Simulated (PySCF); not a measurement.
# SVWN5/STO-6G run of CSe (SMILES [C][Se])

What is the vertical ionisation energy of CSe at SVWN5/STO-6G? 

The results are computed with PySCF 2.14.0.

13 further runs of the same task are left out: 7 that didn't finish, 6 set aside as unsound or not needed.

### Step 1. The structure to begin with

CSe: 2 atoms, total charge 0, spin state singlet. SMILES: `[C][Se]`. The shape comes from GFN2-xTB, which is rough for such elements, and wasn't checked as a minimum.

Bond lengths: C1–Se2 1.654 Å.

### Step 2. The energy at SVWN5/STO-6G

run.py reads:

```python
from pyscf import gto, dft

molecule = gto.Mole()
molecule.atom = '''
C    0.000000   0.000000   0.000000
Se   0.000000   0.000000   1.654260
'''
molecule.spin = 0
molecule.max_memory = 1860
molecule.basis = 'sto-6g'
molecule.verbose = 3
molecule.build()

mf = dft.RKS(molecule, xc='svwn')
mf.grids.level = 5
mf.conv_tol = 1e-10
mf.kernel()
if not mf.converged:
    mf = mf.newton().run(mf.mo_coeff, mf.mo_occ)

energy = mf.e_tot
print(f'total energy: {energy:.8f} hartree')
```

Run with:

```
$ OMP_NUM_THREADS=1 python run.py
```

Log:

```text
converged SCF energy = -2422.91420778895
total energy: -2422.91420779 hartree
```

Wall time 2.6 s (1 thread of AMD EPYC 7R43 (Zen 3), shared host); peak memory 0.14 GiB.

### Step 3. The doublet cation at the same level

input.py reads:

```python
from pyscf import gto, dft

mol = gto.Mole()
mol.atom = '''
C        0.000000       0.000000       0.000000
Se       0.000000       0.000000       1.654260
'''
mol.max_memory = 1860
mol.verbose = 3
mol.spin = 1
mol.basis = 'sto-6g'
mol.charge = 1
mol.build()

mf = dft.UKS(mol)
mf.xc = 'svwn'
mf.grids.level = 5
mf.conv_tol = 1e-10
mf.kernel()
if not mf.converged:
    mf = mf.newton().run(mf.mo_coeff, mf.mo_occ)

e_tot = mf.e_tot
print('Final energy', e_tot)
```

Run with:

```
$ OMP_NUM_THREADS=1 python input.py
```

Log:

```text
converged SCF energy = -2422.58728795909  <S^2> = 0.7984681  2S+1 = 2.0478946
Final energy -2422.5872879590884
```

It took 3.9 s on 1 thread of AMD EPYC 7R43 (Zen 3), shared host; peak memory 0.13 GiB.

### Step 4. Outcome

Level: SVWN5/STO-6G.

```
                                          quantity           value
                         singlet CSe: total energy  -2422.91421 Eh
                        singlet CSe: dipole moment          1.10 D
                          singlet CSe: HOMO energy        -3.90 eV
                          singlet CSe: LUMO energy        -0.30 eV
                        singlet CSe: HOMO–LUMO gap         3.60 eV
                      doublet cation: total energy  -2422.58729 Eh
doublet cation: HOMO energy (highest over α and β)       -15.58 eV
 doublet cation: LUMO energy (lowest over α and β)       -13.57 eV
                              doublet cation: ⟨S²⟩           0.798
vertical ionisation energy (to the doublet cation)        8.896 eV
```

What this shows: The vertical ionisation energy comes to 8.90 eV (205 kcal/mol). The negative HOMO energy of the first species, 3.90 eV, lies 5.00 eV below that difference. In a minimal basis such a difference can be off by several eV, whatever the method.
